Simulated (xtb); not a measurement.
**CH3BrClIn (SMILES [CH3][In]([Cl])[Br]) at GFN1-xTB**

What is the vertical ionisation energy of CH3BrClIn at GFN1-xTB? 

The calculation is run with xtb 6.7.1.

18 further runs of the same task are left out: 18 set aside as unsound or not needed.

### 1 The molecule

The species is CH3BrClIn (7 atoms), meant as a singlet with charge 0. As SMILES, `[CH3][In]([Cl])[Br]`. Geometry: relaxed at PBE0-D4/def2-TZVP.

Bond lengths: C1–In2 2.128 Å, In2–Cl3 2.326 Å, In2–Br4 2.462 Å, C1–H5 1.089 Å, C1–H6 1.089 Å, C1–H7 1.090 Å. Angles: C1–In2–Cl3 123.2°, C1–In2–Br4 124.9°, Cl3–In2–Br4 111.9°, In2–C1–H5 109.4°, In2–C1–H6 109.2°, In2–C1–H7 108.5°, H5–C1–H6 110.7°, H5–C1–H7 109.6°, H6–C1–H7 109.4°.

### 2 Energy and gradient at GFN1-xTB

detailed.inp reads:

```
$chrg 0
$spin 0
$end
```

coord reads:

```
$coord angs
    -0.1311000     1.1352000    -0.0205000  C
     0.1215000    -0.9767000     0.0357000  In
     1.8573000    -2.0205000     1.1783000  Cl
    -1.3472000    -2.6032000    -1.0868000  Br
    -1.1776000     1.3690000    -0.2081000  H
     0.1933000     1.5602000     0.9281000  H
     0.4838000     1.5359000    -0.8266000  H
$end
```

Launch:

```
$ xtb coord --gfn 1 --input detailed.inp --grad > run.log
```

The program printed:

```text
* xtb version 6.7.1
[...]
          :  # basis functions                  40          :
[...]
          :  # electrons                        24          :
[...]
          :  Hamiltonian                  GFN1-xTB          :
[...]
          :  net charge                          0          :
          :  unpaired electrons                  0          :
[...]
   *** convergence criteria satisfied after 11 iterations ***
[...]
         ::                     SUMMARY                     ::
         :::::::::::::::::::::::::::::::::::::::::::::::::::::
         :: total energy             -13.461465707545 Eh    ::
         :: gradient norm              0.032885566609 Eh/a0 ::
         :: HOMO-LUMO gap              4.542165246816 eV    ::
         ::.................................................::
         :: SCC energy               -13.539648942169 Eh    ::
         :: -> electrostatic           0.007785109888 Eh    ::
         :: repulsion energy           0.080644524530 Eh    ::
         :: dispersion energy         -0.002461289905 Eh    ::
         :: halogen bond corr.         0.000000000000 Eh    ::
         :: add. restraining           0.000000000000 Eh    ::
         :: total charge              -0.000000000000 e     ::
         :::::::::::::::::::::::::::::::::::::::::::::::::::::
[...]
        12        2.0000           -0.4235663             -11.5258 (HOMO)
        13                         -0.2566448              -6.9837 (LUMO)
[...]
     #   Z sym  total        # sym  WBO       # sym  WBO       # sym  WBO
 ---------------------------------------------------------------------------
     1   6 C    3.991 --     5 H    0.976     6 H    0.975     7 H    0.970
                             2 In   0.649     4 Br   0.235     3 Cl   0.185
     2  49 In   2.529 --     4 Br   0.970     3 Cl   0.834     1 C    0.649
     3  17 Cl   1.136 --     2 In   0.834     1 C    0.185     4 Br   0.114
     4  35 Br   1.323 --     2 In   0.970     1 C    0.235     3 Cl   0.114
     5   1 H    1.003 --     1 C    0.976
     6   1 H    1.002 --     1 C    0.975
     7   1 H    1.002 --     1 C    0.970
 ---------------------------------------------------------------------------
[...]
          | TOTAL ENERGY              -13.461465707545 Eh   |
          | GRADIENT NORM               0.032885566609 Eh/α |
          | HOMO-LUMO GAP               4.542165246816 eV   |
           -------------------------------------------------
[...]
```

Standard error:

```text
normal termination of xtb
```

Run time: 0.033 s. Hardware: 1 thread of Intel Xeon Platinum 8488C (Sapphire Rapids), shared host.

### 3 The doublet cation

.CHRG reads:

```
1
```

.UHF reads:

```
1
```

struc.tmol reads:

```
$coord
     -0.247743094938      2.145217096675     -0.038739385555  c
      0.229601724142     -1.845695505922      0.067463222649  in
      3.509788331267     -3.818191634806      2.226664292647  cl
     -2.545839035096     -4.919335047626     -2.053754352243  br
     -2.225341484359      2.587035064613     -0.393252006535  h
      0.365284059890      2.948350699641      1.753854816265  h
      0.914249499094      2.902430354813     -1.562047614616  h
$end
```

Launch:

```
$ xtb --gfn 1 --grad -- struc.tmol > out.txt 2> xtb.err
```

The program printed:

```text
* xtb version 6.7.1
[...]
          :  # basis functions                  40          :
[...]
          :  # electrons                        23          :
[...]
          :  Hamiltonian                  GFN1-xTB          :
[...]
          :  net charge                          1          :
          :  unpaired electrons                  1          :
[...]
   *** convergence criteria satisfied after 14 iterations ***
[...]
         ::                     SUMMARY                     ::
         :::::::::::::::::::::::::::::::::::::::::::::::::::::
         :: total energy             -12.938471235010 Eh    ::
         :: gradient norm              0.046307118833 Eh/a0 ::
         :: HOMO-LUMO gap              4.662621989575 eV    ::
         ::.................................................::
         :: SCC energy               -13.016654469632 Eh    ::
         :: -> electrostatic           0.088682369472 Eh    ::
         :: repulsion energy           0.080644524527 Eh    ::
         :: dispersion energy         -0.002461289905 Eh    ::
         :: halogen bond corr.         0.000000000000 Eh    ::
         :: add. restraining           0.000000000000 Eh    ::
         :: total charge               1.000000000000 e     ::
         :::::::::::::::::::::::::::::::::::::::::::::::::::::
[...]
        12        1.0443           -0.6200491             -16.8724 (HOMO)
        13                         -0.4487009             -12.2098 (LUMO)
[...]
     #   Z sym  total        # sym  WBO       # sym  WBO       # sym  WBO
 ---------------------------------------------------------------------------
     1   6 c    3.833 --     6 h    0.967     5 h    0.967     7 h    0.962
                             2 in   0.567     3 cl   0.207     4 br   0.163
     2  49 in   2.340 --     4 br   0.864     3 cl   0.845     1 c    0.567
     3  17 cl   1.395 --     2 in   0.845     4 br   0.332     1 c    0.207
     4  35 br   1.368 --     2 in   0.864     3 cl   0.332     1 c    0.163
     5   1 h    0.992 --     1 c    0.967
     6   1 h    0.993 --     1 c    0.967
     7   1 h    0.993 --     1 c    0.962
 ---------------------------------------------------------------------------
[...]
          | TOTAL ENERGY              -12.938471235010 Eh   |
          | GRADIENT NORM               0.046307118833 Eh/α |
          | HOMO-LUMO GAP               4.662621989575 eV   |
           -------------------------------------------------
[...]
```

Standard error:

```text
normal termination of xtb
```

It took 0.033 s on 1 thread of Intel Xeon Platinum 8488C (Sapphire Rapids), shared host.

### 4 Summary of results

Level: GFN1-xTB.

```
                                          quantity         value
                   singlet CH3BrClIn: total energy  -13.46147 Eh
                  singlet CH3BrClIn: dipole moment        4.75 D
                    singlet CH3BrClIn: HOMO energy     -11.53 eV
                    singlet CH3BrClIn: LUMO energy      -6.98 eV
                  singlet CH3BrClIn: HOMO–LUMO gap       4.54 eV
              singlet CH3BrClIn: dispersion energy  -6.46 kJ/mol
       singlet CH3BrClIn: largest force on an atom    1.356 eV/Å
                      doublet cation: total energy  -12.93847 Eh
       doublet cation: HOMO energy (partly filled)     -16.87 eV
                       doublet cation: LUMO energy     -12.21 eV
                 doublet cation: dispersion energy  -6.46 kJ/mol
          doublet cation: largest force on an atom    1.529 eV/Å
vertical ionisation energy (to the doublet cation)     14.231 eV
```

In words: Removing an electron at fixed nuclei costs 14.23 eV (328 kcal/mol). The largest force (singlet CH3BrClIn) is 1.36 eV/Å: the shape isn't a stationary point for this species at this level. No empirical shift is applied, and without it xTB methods put this difference several eV too high.
